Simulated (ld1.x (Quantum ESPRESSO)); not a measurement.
# Pseudopotential generation for Pt: PAW, PBE, part 2 of 2

Aim: build the potential from the settings below, then test how well it stands in for the atom: other configurations, scattering, ghost states and the plane-wave cutoff that it needs.

ld1.x (Quantum ESPRESSO) 7.5; PBE, scalar-relativistic. Step numbers count through all parts.

### Step 3. Testing the new file in other configurations

Pt.test.in reads:

```
 &input
   title='Pt', zed=78., rel=1, dft='PBE', iswitch=2,
   config='[Xe] 4f14 5d9 6s0 6p1'
 /
 &test
   file_pseudo='Pt.UPF', nconf=8,
   configts(1)='4f14 5s2 5p6 5d9 6s0 6p1',
   configts(2)='4f14 5s2 5p6 5d9 6s1 6p0',
   configts(3)='4f14 5s2 5p6 5d9 6s0 6p0',
   configts(4)='4f14 5s2 5p6 5d8 6s0 6p0',
   configts(5)='4f14 5s2 5p6 5d8 6s1 6p0',
   configts(6)='4f14 5s2 5p6 5d8 6s2 6p0',
   configts(7)='4f14 5s2 5p6 5d10 6s0 6p0',
   configts(8)='4f13 5s2 5p6 5d9 6s1 6p0'
 /
```

Started as:

```console
ld1.x < Pt.test.in > Pt.test.out
```

Pt.test.out, the pseudopotential blocks, each with the warnings that came before it:

```text
     ---------------------- Testing the pseudopotential ----------------------

     Pt
     scalar relativistic calculation

     atomic number is 78.00   valence charge is 32.00
     dft =SLA  PW   PBX  PBC   lsd =0 sic =0 latt =0  beta=0.20 tr2=1.0E-14
     mesh =1277 r(mesh) =  98.81913 xmin = -7.00 dx = 0.01250

     n l     nl             e AE (Ry)        e PS (Ry)    De AE-PS (Ry)
     4 3     4F   1(14.00)       -5.29917       -5.29918        0.00001
     1 0     5S   1( 2.00)       -7.63424       -7.63423       -0.00001
     2 1     5P   1( 6.00)       -4.26994       -4.26994       -0.00000
     3 2     5D   1( 9.00)       -0.59640       -0.59639       -0.00001
     2 0     6S   1( 0.00)       -0.52392       -0.52391       -0.00001
     3 1     6P   1( 1.00)       -0.13489       -0.13489       -0.00000

     eps = 2.5E-15  iter =  6

     Etot =  -36826.669673 Ry,  -18413.334837 Ha, -501052.366315 eV
     Etotps = -1673.968501 Ry,    -836.984250 Ha,  -22775.501718 eV

     Ekin =    1737.502925 Ry,     868.751462 Ha,   23639.931595 eV
     Encl =   -3674.099173 Ry,   -1837.049586 Ha,  -49988.665849 eV
     Ehrt =     970.838179 Ry,     485.419090 Ha,   13208.926340 eV
     Ecxc =    -708.210432 Ry,    -354.105216 Ha,   -9635.693804 eV
     (Ecc =    -217.972657 Ry,    -108.986328 Ha,   -2965.669074 eV)

     ---------------------- End of pseudopotential test ----------------------

     ---------------------- Testing the pseudopotential ----------------------

     Pt
     [...]
     n l     nl             e AE (Ry)        e PS (Ry)    De AE-PS (Ry)
     4 3     4F   1(14.00)       -5.15060       -5.14875       -0.00186
     1 0     5S   1( 2.00)       -7.48353       -7.48573        0.00220
     2 1     5P   1( 6.00)       -4.11726       -4.11587       -0.00139
     3 2     5D   1( 9.00)       -0.45135       -0.45136        0.00000
     2 0     6S   1( 1.00)       -0.41593       -0.41599        0.00006
     3 1     6P   1( 0.00)       -0.06177       -0.06168       -0.00009

     eps = 9.0E-15  iter = 17

     Etot =  -36827.040744 Ry,  -18413.520372 Ha, -501057.414987 eV
     Etotps = -1674.339774 Ry,    -837.169887 Ha,  -22780.553155 eV
     dEtot_ae =      -0.371071 Ry
     dEtot_ps =      -0.371274 Ry,   Delta E=       0.000203 Ry

     [...]
     ---------------------- End of pseudopotential test ----------------------

     ---------------------- Testing the pseudopotential ----------------------

     Pt
     [...]
     n l     nl             e AE (Ry)        e PS (Ry)    De AE-PS (Ry)
     4 3     4F   1(14.00)       -5.75245       -5.75150       -0.00094
     1 0     5S   1( 2.00)       -8.08868       -8.08969        0.00101
     2 1     5P   1( 6.00)       -4.72626       -4.72552       -0.00074
     3 2     5D   1( 9.00)       -1.05131       -1.05135        0.00003
     2 0     6S   1( 0.00)       -0.94666       -0.94670        0.00004
     3 1     6P   1( 0.00)       -0.48931       -0.48925       -0.00006

     eps = 3.6E-15  iter = 10

     Etot =  -36826.365005 Ry,  -18413.182502 Ha, -501048.221089 eV
     Etotps = -1673.663704 Ry,    -836.831852 Ha,  -22771.354746 eV
     dEtot_ae =       0.304669 Ry
     dEtot_ps =       0.304797 Ry,   Delta E=      -0.000128 Ry

     [...]
     ---------------------- End of pseudopotential test ----------------------

     Warning: n=4, l=3 expected 0 nodes, found 1
     ---------------------- Testing the pseudopotential ----------------------

     Pt
     [...]
     n l     nl             e AE (Ry)        e PS (Ry)    De AE-PS (Ry)
     4 3     4F   1(14.00)       -6.69553       -6.69944        0.00391
     1 0     5S   1( 2.00)       -9.02316       -9.02223       -0.00093
     2 1     5P   1( 6.00)       -5.64791       -5.64970        0.00178
     3 2     5D   1( 8.00)       -1.90197       -1.90174       -0.00023
     2 0     6S   1( 0.00)       -1.62679       -1.62668       -0.00011
     3 1     6P   1( 0.00)       -1.05468       -1.05512        0.00044

     eps = 6.8E-15  iter = 18

     Etot =  -36824.897554 Ry,  -18412.448777 Ha, -501028.255408 eV
     Etotps = -1672.196150 Ry,    -836.098075 Ha,  -22751.387655 eV
     dEtot_ae =       1.772119 Ry
     dEtot_ps =       1.772351 Ry,   Delta E=      -0.000232 Ry

     [...]
     ---------------------- End of pseudopotential test ----------------------

     ---------------------- Testing the pseudopotential ----------------------

     Pt
     [...]
     n l     nl             e AE (Ry)        e PS (Ry)    De AE-PS (Ry)
     4 3     4F   1(14.00)       -5.98836       -5.98934        0.00098
     1 0     5S   1( 2.00)       -8.31551       -8.31681        0.00130
     2 1     5P   1( 6.00)       -4.93925       -4.93939        0.00013
     3 2     5D   1( 8.00)       -1.21272       -1.21263       -0.00009
     2 0     6S   1( 1.00)       -1.02650       -1.02658        0.00008
     3 1     6P   1( 0.00)       -0.53658       -0.53652       -0.00006

     eps = 4.5E-15  iter = 18

     Etot =  -36826.219990 Ry,  -18413.109995 Ha, -501046.248059 eV
     Etotps = -1673.519042 Ry,    -836.759521 Ha,  -22769.386526 eV
     dEtot_ae =       0.449684 Ry
     dEtot_ps =       0.449458 Ry,   Delta E=       0.000225 Ry

     [...]
     ---------------------- End of pseudopotential test ----------------------

     ---------------------- Testing the pseudopotential ----------------------

     Pt
     [...]
     n l     nl             e AE (Ry)        e PS (Ry)    De AE-PS (Ry)
     4 3     4F   1(14.00)       -5.35996       -5.35939       -0.00057
     1 0     5S   1( 2.00)       -7.68517       -7.68791        0.00274
     2 1     5P   1( 6.00)       -4.30656       -4.30565       -0.00091
     3 2     5D   1( 8.00)       -0.59130       -0.59118       -0.00012
     2 0     6S   1( 2.00)       -0.47787       -0.47797        0.00010
     3 1     6P   1( 0.00)       -0.08528       -0.08510       -0.00018

     eps = 8.4E-15  iter = 19

     Etot =  -36826.966904 Ry,  -18413.483452 Ha, -501056.410345 eV
     Etotps = -1674.266338 Ry,    -837.133169 Ha,  -22779.554002 eV
     dEtot_ae =      -0.297231 Ry
     dEtot_ps =      -0.297837 Ry,   Delta E=       0.000607 Ry

     [...]
     ---------------------- End of pseudopotential test ----------------------

     ---------------------- Testing the pseudopotential ----------------------

     Pt
     [...]
     n l     nl             e AE (Ry)        e PS (Ry)    De AE-PS (Ry)
     4 3     4F   1(14.00)       -4.96808       -4.96504       -0.00304
     1 0     5S   1( 2.00)       -7.30575       -7.30767        0.00192
     2 1     5P   1( 6.00)       -3.94931       -3.94726       -0.00206
     3 2     5D   1(10.00)       -0.32789       -0.32794        0.00005
     2 0     6S   1( 0.00)       -0.35939       -0.35940        0.00001
     3 1     6P   1( 0.00)       -0.04081       -0.04077       -0.00004

     eps = 4.4E-15  iter = 17

     Etot =  -36827.042042 Ry,  -18413.521021 Ha, -501057.432653 eV
     Etotps = -1674.340758 Ry,    -837.170379 Ha,  -22780.566540 eV
     dEtot_ae =      -0.372369 Ry
     dEtot_ps =      -0.372258 Ry,   Delta E=      -0.000111 Ry

     [...]
     ---------------------- End of pseudopotential test ----------------------

     Warning: n=2, l=1 expected 0 nodes, found 1
     ---------------------- Testing the pseudopotential ----------------------

     Pt
     [...]
     n l     nl             e AE (Ry)        e PS (Ry)    De AE-PS (Ry)
     4 3     4F   1(13.00)       -6.80870       -6.75629       -0.05241  !
     1 0     5S   1( 2.00)       -8.62197       -8.73071        0.10875  !
     2 1     5P   1( 6.00)       -5.16126       -5.06001       -0.10125  !
     3 2     5D   1( 9.00)       -1.30365       -1.30551        0.00186
     2 0     6S   1( 1.00)       -1.03771       -1.05334        0.01563  !
     3 1     6P   1( 0.00)       -0.53897       -0.53281       -0.00616  !

     eps = 7.2E-15  iter = 31

     Etot =  -36821.077741 Ry,  -18410.538870 Ha, -500976.284197 eV
     Etotps = -1668.393693 Ry,    -834.196847 Ha,  -22699.652598 eV
     dEtot_ae =       5.591933 Ry
     dEtot_ps =       5.574808 Ry,   Delta E=       0.017125 Ry

     [...]
     ---------------------- End of pseudopotential test ----------------------
```

The tests as a table, with energies relative to 4f14 5s2 5p6 5d9 6s0 6p1. A star marks tests that logged a warning.

```tsv
valence configuration	charge	ΔE all-electron (eV)	error AE − PS (meV)
4f14 5s2 5p6 5d9 6s1 6p0	0	-5.049	+2.8
4f14 5s2 5p6 5d9 6s0 6p0	+1	4.145	-1.7
4f14 5s2 5p6 5d8 6s0 6p0 *	+2	24.111	-3.2
4f14 5s2 5p6 5d8 6s1 6p0	+1	6.118	+3.1
4f14 5s2 5p6 5d8 6s2 6p0	0	-4.044	+8.3
4f14 5s2 5p6 5d10 6s0 6p0	0	-5.066	-1.5
4f13 5s2 5p6 5d9 6s1 6p0 *	+1	76.082	+233
```

### Step 4. Does it scatter like the atom?

Taken from the files of the generation run. The phase is arctan(r·u′/u) with u = r·R, unwrapped, with energies in Ry. A pole is an energy at which the radial function vanishes at the test radius. The pseudo phase is shifted by a multiple of π to meet the all-electron one at the reference energy. Levels narrower than the energy grid can be missing from the poles. The last column is the largest difference on the grid between −1 and +1 Ry.

```tsv
channel	radius (bohr)	reference (Ry)	poles AE	poles PS	window around the reference with phases within 0.05 rad (Ry)	largest difference near zero (rad)
s	2.40	-0.52	-7.61, 2.46	-7.61, 2.44	below 4.9	0.001
p	2.40	-0.13	-4.18, 4.51	-4.18, 3.62	below 3.2	0.020
d	2.40	-0.60	-0.01	-0.01	the whole range	0.000
f	2.40	-5.30	-5.30, 4.26	-5.30, 4.27	the whole range	0.000
```

Phases (rad) along the scan:

| E (Ry) | p AE | p PS | f AE | f PS |
| --- | --- | --- | --- | --- |
| -10.00 | 1.431 | 1.431 | 1.445 | 1.445 |
| -9.52 | 1.427 | 1.427 | 1.442 | 1.442 |
| -9.04 | 1.423 | 1.423 | 1.440 | 1.440 |
| -8.56 | 1.418 | 1.417 | 1.436 | 1.436 |
| -8.08 | 1.413 | 1.412 | 1.433 | 1.433 |
| -7.60 | 1.406 | 1.406 | 1.429 | 1.429 |
| -7.12 | 1.399 | 1.398 | 1.425 | 1.425 |
| -6.64 | 1.391 | 1.390 | 1.420 | 1.420 |
| -6.16 | 1.380 | 1.379 | 1.415 | 1.415 |
| -5.68 | 1.365 | 1.365 | 1.410 | 1.410 |
| -5.20 | 1.342 | 1.341 | -1.734 | -1.734 |
| -4.72 | 1.281 | 1.280 | -1.743 | -1.743 |
| -4.24 | -1.466 | -1.466 | -1.751 | -1.751 |
| -3.76 | -1.736 | -1.737 | -1.760 | -1.760 |
| -3.28 | -1.779 | -1.780 | -1.770 | -1.770 |
| -2.80 | -1.810 | -1.811 | -1.781 | -1.781 |
| -2.32 | -1.842 | -1.843 | -1.795 | -1.795 |
| -1.84 | -1.880 | -1.882 | -1.812 | -1.812 |
| -1.36 | -1.932 | -1.933 | -1.833 | -1.833 |
| -0.88 | -2.009 | -2.010 | -1.860 | -1.860 |
| -0.40 | -2.136 | -2.136 | -1.897 | -1.897 |
| 0.08 | -2.379 | -2.380 | -1.950 | -1.950 |
| 0.56 | -2.906 | -2.915 | -2.035 | -2.035 |
| 1.04 | -3.688 | -3.716 | -2.191 | -2.190 |
| 1.52 | -4.168 | -4.200 | -2.544 | -2.543 |
| 2.00 | -4.391 | -4.424 | -3.376 | -3.375 |
| 2.48 | -4.510 | -4.546 | -4.127 | -4.127 |
| 2.96 | -4.584 | -4.627 | -4.434 | -4.434 |
| 3.44 | -4.635 | -4.690 | -4.579 | -4.579 |
| 3.92 | -4.674 | -4.750 | -4.666 | -4.666 |
| 4.40 | -4.706 | -4.820 | -4.729 | -4.728 |
| 4.88 | -4.733 | -4.936 | -4.782 | -4.782 |

### Step 5. Plane-wave convergence, by spherical Bessel functions

This step uses the generator's waves and projectors in a separate script. Basis: spherical Bessel functions vanishing at 20 bohr, q² up to the cutoff; potential fixed at the reference.

All-electron valence levels (Ry): 5s -7.6342, 6s -0.5239, 5p -4.2699, 6p -0.1349, 5d -0.5964, 4f -5.2992. The lowest levels of each channel (Ry) by cutoff; the last column sums, over occupied levels, occupation times the distance from the level at 400 Ry. A positive value at high cutoff is not a bound level.

| cutoff (Ry) | s #1 | s #2 | p #1 | p #2 | d #1 | f #1 | Σ f·Δε (mRy) |
| --- | --- | --- | --- | --- | --- | --- | --- |
| 8 | -6.7535 | -0.4119 | -3.6407 | -0.1274 | -0.0395 | 0.0859 | 85948.1 |
| 15 | -7.4605 | -0.5026 | -4.2672 | -0.1348 | -0.2683 | 0.0859 | 78708.0 |
| 25 | -7.6220 | -0.5223 | -4.2696 | -0.1349 | -0.4895 | 0.0859 | 76379.9 |
| 40 | -7.6338 | -0.5237 | -4.2699 | -0.1349 | -0.5820 | 0.0859 | 75521.7 |
| 55 | -7.6339 | -0.5239 | -4.2699 | -0.1349 | -0.5944 | -1.6645 | 50904.8 |
| 90 | -7.6341 | -0.5239 | -4.2699 | -0.1349 | -0.5963 | -4.5725 | 10174.5 |
| 120 | -7.6341 | -0.5239 | -4.2699 | -0.1349 | -0.5964 | -5.1679 | 1837.7 |
| 180 | -7.6341 | -0.5239 | -4.2699 | -0.1349 | -0.5965 | -5.2953 | 54.3 |
| 260 | -7.6341 | -0.5239 | -4.2699 | -0.1349 | -0.5965 | -5.2985 | 8.9 |
| 400 | -7.6341 | -0.5239 | -4.2699 | -0.1349 | -0.5965 | -5.2991 | 0.0 |

The sum stays within 10 mRy from 260 Ry and within 1 mRy only somewhere over 300 Ry. The sum leaves out empty levels, which can need more. Ghost test: no level below the all-electron spectrum of its channel (s, p, d, f tested).

### Step 6. Outcome

This closing draws on all 2 parts.

| quantity | value |
| --- | --- |
| cutoffs for 10 and 1 mRy, occupied levels | 260 Ry and over 300 Ry |
| bound ghosts | none found |
| largest test error (AE − PS) | +233 meV, for 4f13 5s2 5p6 5d9 6s1 6p0 (one of 2 tests with a warning) |
| largest phase difference near zero energy, channels read | 0.020 rad |
| lowest eigenvalue of the overlap (Bessel basis) | 0.198 (s) |

In words: The worst unpolarised test, 4f13 5s2 5p6 5d9 6s1 6p0, is off by 233 meV on 76.1 eV; by total energies transferability rates as poor. That test lies far up in energy; among those under 40 eV, nearer to bonding, the largest error is 8.3 meV. It counts as very hard, with 260 Ry needed at the looser tolerance. The tighter tolerance needs over 300 Ry, and converged work needs a cutoff nearer that. The slowest occupied level is 4f: taken alone it needs 260 Ry to come within 1 mRy, against 70 Ry for 5d. No bound ghost shows below the valence levels. These are tests on the free atom; a crystal test is still owed.

Run time: the run behind this took 3.3 s (wall time) on one thread of Arm Neoverse V1. The machine was shared with other jobs.
